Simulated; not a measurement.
This script for energies of removing a hydrogen of C2H7NSSi, SMILES N=CCS[SiH3] with the program's Python interface holds a mistake.

`bde_c2h7nssi.py`
```python
"""X-H bond energies of C2H7NSSi without relaxation."""

import dft as az


def single_point(molecule, charge=0, unpaired=0):
    calc = (
        molecule.calculation()
        .basis(gaussian="6-31G*")
        .functional("r2scan0")
    )
    if charge:
        calc = calc.charge(charge)
    if unpaired:
        calc = calc.spin("collinear", total=unpaired)
    return calc.run().report()["free_energy_ev"]

def without(molecule, index):
    rest = az.Crystal.molecule()
    for i, site in enumerate(molecule.cartesian_sites):
        if i != index:
            rest = rest.atom(site.symbol, site.position_ang)
    return rest

c2h7nssi = (
    az.Crystal.molecule()
    .atom("N", (-1.6125, 0.9519, -0.7531))
    .atom("C", (-1.4406, 0.3233, 0.3633))
    .atom("C", (-0.7719, -1.0227, 0.4155))
    .atom("S", (0.8668, -0.8631, 1.1739))
    .atom("Si", (2.0193, 0.1206, -0.3546))
    .atom("H", (-2.0731, 1.8534, -0.5759))
    .atom("H", (-1.765, 0.771, 1.3187))
    .atom("H", (-1.3844, -1.6789, 1.0406))
    .atom("H", (-0.7012, -1.4608, -0.5846))
    .atom("H", (3.4507, 0.0604, 0.032))
    .atom("H", (1.817, -0.5944, -1.6383))
    .atom("H", (1.5949, 1.5393, -0.4376))
)

whole = single_point(c2h7nssi, 0)
hydrogen = single_point(az.Crystal.molecule().atom("H", (0, 0, 0)), 0, 1)
print(f"E(molecule) = {whole:.5f} eV, E(H) = {hydrogen:.5f} eV")
for index in [5, 6, 8]:
    radical = single_point(without(c2h7nssi, index), 0, 1)
    print(f"H{index}: homolysis {(radical + hydrogen - whole):.3f} eV")
    anion = single_point(without(c2h7nssi, index), -1)
    print(f"H{index}: loss of a proton {(anion - whole):.3f} eV")
```

```console
$ python bde_c2h7nssi.py
Traceback (most recent call last):
  File "bde_c2h7nssi.py", line 41, in <module>
    whole = single_point(c2h7nssi, 0)
  File "bde_c2h7nssi.py", line 16, in single_point
    return calc.run().report()["free_energy_ev"]
           ~~~~~~~~~~~~~~~~~^^
TypeError: 'dict' object is not callable
$ echo $?
1
```

Why does it end like this?

The fault: report is a dict, not a method. The change:

```diff
--- before
+++ after
@@ -15,3 +15,3 @@
         calc = calc.spin("collinear", total=unpaired)
-    return calc.run().report()["free_energy_ev"]
+    return calc.run().report["free_energy_ev"]
```

With that change:

```console
$ python bde_c2h7nssi.py
E(molecule) = -22385.48524 eV, E(H) = -13.55743 eV
H5: homolysis 3.955 eV
H5: loss of a proton 17.402 eV
H6: homolysis 4.482 eV
H6: loss of a proton 18.215 eV
H8: homolysis 4.695 eV
H8: loss of a proton 17.851 eV
```

Total energies depend on the basis set; only differences at equal settings carry meaning. The geometry is a force-field or estimated start, not a minimum of this method, and the basis set is short of its limit. All parts are taken at fixed geometry, without zero-point energy. Anions want diffuse functions, which this basis lacks. The whole script took 64 s on 1 thread of Arm Neoverse V2, on a shared host, peak memory 0.38 GiB.
